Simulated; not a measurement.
# CuF2: the cost of one run

Method: reference: DFT PBEsol, plane waves, PAW, scalar-relativistic, no spin polarisation.

2 further runs of the same task are left out: 1 that didn't finish, 1 set aside as unsound or not needed.

## (1) The structure to begin with

Symmetry: P4_2/mnm, No. 136, tetragonal system. The conventional cell has a = 4.857 Å, b = 4.857 Å, c = 3.299 Å, α = 90.00°, β = 90.00°, γ = 90.00°. Cu (site symmetry mmm) is surrounded by 6 F at 2.10 to 2.12 Å. F (site symmetry m2m) is surrounded by 3 Cu at 2.10 to 2.12 Å.

As a file:

```xyz
6
Lattice="4.8571 0.0000 0.0000 0.0000 4.8571 0.0000 0.0000 0.0000 3.2994" Properties=species:S:1:pos:R:3 pbc="T T T"
Cu    0.0000    0.0000    0.0000
Cu    2.4286    2.4286    1.6497
F     1.4829    1.4829    0.0000
F     0.9457    3.9115    1.6497
F     3.3743    3.3743    0.0000
F     3.9115    0.9457    1.6497
```

## (2) Reference

Input file input.yaml:

```yaml
crystal:
  lattice:
    - [4.8571369, 0.0, 0.0]
    - [0.0, 4.8571369, 0.0]
    - [0.0, 0.0, 3.29938078]
  atoms:
    - { symbol: Cu, position: [0.0, 0.0, 0.0] }
    - { symbol: Cu, position: [0.5, 0.5, 0.5] }
    - { symbol: F, position: [0.3053, 0.3053, 0.0] }
    - { symbol: F, position: [0.1947, 0.8053, 0.5] }
    - { symbol: F, position: [0.6947, 0.6947, 0.0] }
    - { symbol: F, position: [0.8053, 0.1947, 0.5] }
  symmetry: { tolerance: 0.0003 }
kpoints:
  mp_grid: { grid: [4, 4, 6], shift: [0, 0, 0] }
magnetization:
  spin_polarized: false
scf:
  occupations: { method: gaussian, width: 0.0565 }
hamiltonian:
  pseudopotentials: { kind: paw }
  xc: pbesol
total_charge: 2
basis:
  ecutwfc: 420
output:
  forces: true
  stress: true
  eigenvalues: true
```

Launch:

```
$ dft run input.yaml --threads 1 --pin off --max-ram 2560MiB --backend cpu --events-out ev --progress --plain --runs-dir out
```

What time and memory should one allow on 1 thread of Intel Xeon Platinum 8488C (Sapphire Rapids), shared host?

About 5.9 s, with a peak of 0.43 GiB.
